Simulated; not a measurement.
# Mg4C3: the cost of one run

Program: an electronic-structure code. Level of theory: DFT PBE, scalar-relativistic, plane waves, PAW. These are calculated values, not measurements.

### Step 1. The structure to begin with

The structure is triclinic, space group P1 (No. 1). Conventional cell: a = 4.419 Å, b = 5.562 Å, c = 6.473 Å, α = 73.21°, β = 75.10°, γ = 79.96°. Mg (site symmetry 1) is surrounded by 5 Si at 2.68 to 2.86 Å and 1 Mg at 2.98 Å. Mg (site symmetry 1) has 4 Si at 2.67 to 2.82 Å as nearest neighbours. Around Mg (site symmetry 1) lie 5 Si at 2.67 to 2.86 Å and 1 Mg at 2.98 Å. Si (site symmetry 1) has 6 Mg at 2.67 to 2.75 Å as nearest neighbours. Si (site symmetry 1) has 2 Si at 2.48 to 2.84 Å and 6 Mg at 2.67 to 2.86 Å as nearest neighbours. Around Si (site symmetry 1) lie 2 Si at 2.48 to 2.92 Å and 6 Mg at 2.67 to 2.86 Å.

Coordinates:

```xyz
7
Lattice="4.4186 0.0000 0.0000 0.9697 5.4767 0.0000 1.6649 1.6041 6.0465" Properties=species:S:1:pos:R:3 pbc="T T T"
Mg    3.2975    3.3314    5.6628
Mg    3.2003    1.9994    2.7096
Mg    4.0874    4.7461    1.1591
Mg    5.6367    4.9492    4.2728
Si    0.9508    0.6305    1.9676
Si    5.5056    2.2038    4.3243
Si    3.4452    6.0718    5.6018
```

The structure comes from the Materials Project (structure only).

### Step 2. Substitution of an element, cell strained: Si → C, first probe

Against the listed cell: C takes all sites of Si, and lengths are scaled by 0.930 as a first guess of the size; strain xx, yy, zz, yz, xz, xy = +1.6, +0.8, +0.3, -0.3, +2.0, +0.9 %; atoms moved by 0.06 Å root mean square, at most 0.09 Å.

File input.yaml:

```yaml
crystal:
  lattice:
    - [4.1757635963, 0.0366046394, 0.0821652961]
    - [0.9617541426, 5.1394532648, 0.0037227369]
    - [1.699084566, 1.5009822187, 5.6669177811]
  atoms:
    - { symbol: Mg, position: [0.3238010495, 0.333775222, 0.9342078006] }
    - { symbol: Mg, position: [0.5081308094, 0.2401999983, 0.4521028583] }
    - { symbol: Mg, position: [0.6864764831, 0.8111004375, 0.1836891679] }
    - { symbol: Mg, position: [0.8480292615, 0.6912458377, 0.7034224517] }
    - { symbol: C, position: [0.0887875864, 0.0106279152, 0.3332477547] }
    - { symbol: C, position: [0.9365387895, 0.1881686066, 0.7220259055] }
    - { symbol: C, position: [0.2332641582, 0.8498896568, 0.9213755614] }
basis:
  ecutwfc: 420
kpoints:
  mp_grid: { grid: [4, 4, 4] }
hamiltonian:
  xc: pbe
scf:
  occupations: { method: gaussian, width: 0.1 }
output:
  forces: true
  stress: true
  eigenvalues: true
```

On the command line:

```bash
$ dft run input.yaml --threads 1 --pin off --max-ram 2560MiB --backend cpu --events-out ev --progress --plain --runs-dir out
```

**Question.** How long does this run take on 1 thread of Intel Xeon at 2.70GHz, shared host, and how much memory does it need?

About 17 s, with a peak of 0.39 GiB.
